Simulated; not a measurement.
# Si2As: from a guess to a relaxed structure

Where does this trial cell of Si2As go when cell and atoms are let free?

Method: DFT PBE, scalar-relativistic, plane waves, PAW.

## (1) The structure to begin with

It takes space group P4/nmm (No. 129, tetragonal). Conventional cell: a = 3.763 Å, b = 3.763 Å, c = 6.645 Å, α = 90.00°, β = 90.00°, γ = 90.00°. Around Si (site symmetry -4m2) lie 4 As at 2.62 Å and 8 Si at 2.66 to 2.86 Å. Si (site symmetry 4mm) is surrounded by 5 As at 2.66 to 2.68 Å and 4 Si at 2.86 Å. Around As (site symmetry 4mm) lie 9 Si at 2.62 to 2.68 Å.

As a file:

```cif
data_structure
_symmetry_space_group_name_H-M 'P4/nmm:1'
_symmetry_Int_Tables_number 129
_cell_length_a 3.7629
_cell_length_b 3.7629
_cell_length_c 6.6449
_cell_angle_alpha 90.000
_cell_angle_beta 90.000
_cell_angle_gamma 90.000
_cell_volume 94.09
loop_
_atom_site_label
_atom_site_type_symbol
_atom_site_symmetry_multiplicity
_atom_site_Wyckoff_symbol
_atom_site_fract_x
_atom_site_fract_y
_atom_site_fract_z
_atom_site_occupancy
Si1 Si 2 a 0.00000 0.00000 0.00000 1
Si2 Si 2 c 0.50000 0.00000 0.67500 1
As1 As 2 c 0.50000 0.00000 0.27500 1
```

The cell is invented: species swapped into a database cell of Cr2As (P4/nmm, No. 129), with Si on the Cr sites. The dimensions are guesses.

## (2) A first look at the guess

Contents of input.yaml:

```yaml
crystal:
  lattice:
    - [3.7628628, 0.0, 0.0]
    - [0.0, 3.7628628, 0.0]
    - [0.0, 0.0, 6.64489961]
  atoms:
    - { symbol: Si, position: [0.0, 0.0, 0.0] }
    - { symbol: Si, position: [0.5, 0.5, 0.0] }
    - { symbol: Si, position: [0.5, 0.0, 0.67500001] }
    - { symbol: Si, position: [0.0, 0.5, 0.32499999] }
    - { symbol: As, position: [0.5, 0.0, 0.27500001] }
    - { symbol: As, position: [0.0, 0.5, 0.72499999] }
basis:
  ecutwfc: 420
kpoints:
  mp_grid: { grid: [4, 4, 4] }
hamiltonian:
  xc: pbe
scf:
  occupations: { method: gaussian, width: 0.1 }
  lower_state_search: "off"
output:
  forces: true
  stress: true
  eigenvalues: true
```

The run is started by

```bash
dft run input.yaml --threads 1 --pin off --max-ram 2560MiB --backend cpu --events-out ev --progress --plain --runs-dir out
```

Standard output, cut to the lines that bear on the results:

```text
[...]
SCF converged after 7 iterations
Free energy (F): -12251.690627 eV
[...]
E sigma→0 (E₀):  -12251.682747 eV
Entropy (-TS):   -0.015761 eV (-2.627 meV/atom)
Fermi energy:    11.903779 eV
[...]
--- Forces (eV/Å), atoms counted from 1 ---
  atom   1  Si     0.00000000     0.00000000     0.00000000
  atom   2  Si     0.00000000     0.00000000     0.00000000
  atom   3  Si     0.00000000     0.00000000    -0.20133223
  atom   4  Si     0.00000000     0.00000000     0.20133223
  atom   5  As     0.00000000     0.00000000     2.40585693
  atom   6  As     0.00000000     0.00000000    -2.40585693
[...]
--- Stress (GPa, compression-positive) ---
        5.699309       0.000000       0.000000
        0.000000       5.699309       0.000000
        0.000000       0.000000      18.183868
  P = ⅓ Tr σ = 9.8608 GPa (98.608 kbar)
--- Band table (eV; the first three rows and the last of 18) ---
[...]
```

Run time: 1.7 s. Hardware: 1 thread of Intel Xeon 6975P-C (Granite Rapids), shared host; peak memory 0.4 GiB.

The probe gives pressure 9.9 GPa, largest force 2.41 eV/Å, gap on this mesh none (metal). A cheap, loose relaxation comes first.

(Continued in part 2 of 4.)
